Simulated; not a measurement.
**FrBr2F (CsBr2F-type): a single-point run**

Wanted: a converged single-point run for FrBr2F (CsBr2F-type), and a check of what comes out. The structure is shown as the input types it.

Computed with an electronic-structure code (DFT PBEsol, scalar-relativistic, plane waves, PAW, unless a step's input says otherwise).

### 1 The structure to begin with

Symmetry: P4/mmm, No. 123, tetragonal system. Conventional cell: a = 4.342 Å, b = 4.342 Å, c = 7.219 Å, α = 90.00°, β = 90.00°, γ = 90.00°. Around Br (site symmetry 4mm) lie 1 Br at 2.38 Å and 1 F at 2.42 Å. Around Fr (site symmetry 4/mmm) lie 4 F at 3.07 Å. F (site symmetry 4/mmm) is surrounded by 2 Br at 2.42 Å and 4 Fr at 3.07 Å.

Structure file:

```
CELL_PARAMETERS angstrom
4.34204 0.00000 0.00000
0.00000 4.34204 0.00000
0.00000 0.00000 7.21929
ATOMIC_POSITIONS crystal
Br 0.50000 0.50000 0.33542
Br 0.50000 0.50000 0.66458
Fr 0.00000 0.00000 0.00000
F 0.50000 0.50000 0.00000
```

### 2 The run

Input file input.yaml:

```yaml
crystal:
  lattice:
    - [4.3420367327, 0.0, 0.0]
    - [0.0, 4.3420367327, 0.0]
    - [0.0, 0.0, 7.2192909521]
  atoms:
    - { symbol: Br, position: [0.5, 0.5, 0.3354242592] }
    - { symbol: Br, position: [0.5, 0.5, 0.6645757408] }
    - { symbol: Fr, position: [0.0, 0.0, 0.0] }
    - { symbol: F, position: [0.5, 0.5, 0.0] }
basis:
  ecutwfc: 600
  ecutrho_ratio: 5
kpoints:
  mp_grid: { grid: [1, 1, 1] }
hamiltonian:
  xc: pbesol
scf:
  occupations: { method: gaussian, width: 0.05 }
  max_iter: 50
output:
  forces: true
  stress: true
```

Run with:

```
dft run input.yaml --threads 4 --pin off --max-ram 4096MiB --backend cpu --events-out ev --progress --plain --runs-dir out
```

**Question.** How will this run end, and is anything wrong with its input?

This run ends as converged. That alone doesn't make the input a sound one.

Look at the input: kpoints.mp_grid.grid is [1, 1, 1]. One k-point can't sample the Brillouin zone of so small a cell.

Run again and compare: set kpoints.mp_grid.grid to [6, 6, 4].

Time and hardware: the run behind this (4 atoms in its input) took 0.58 s of wall time on 4 threads of Intel Xeon Platinum 8559C (Emerald Rapids), with a peak memory of 0.59 GiB. The host was shared, so the time is rough. The program was a development build.
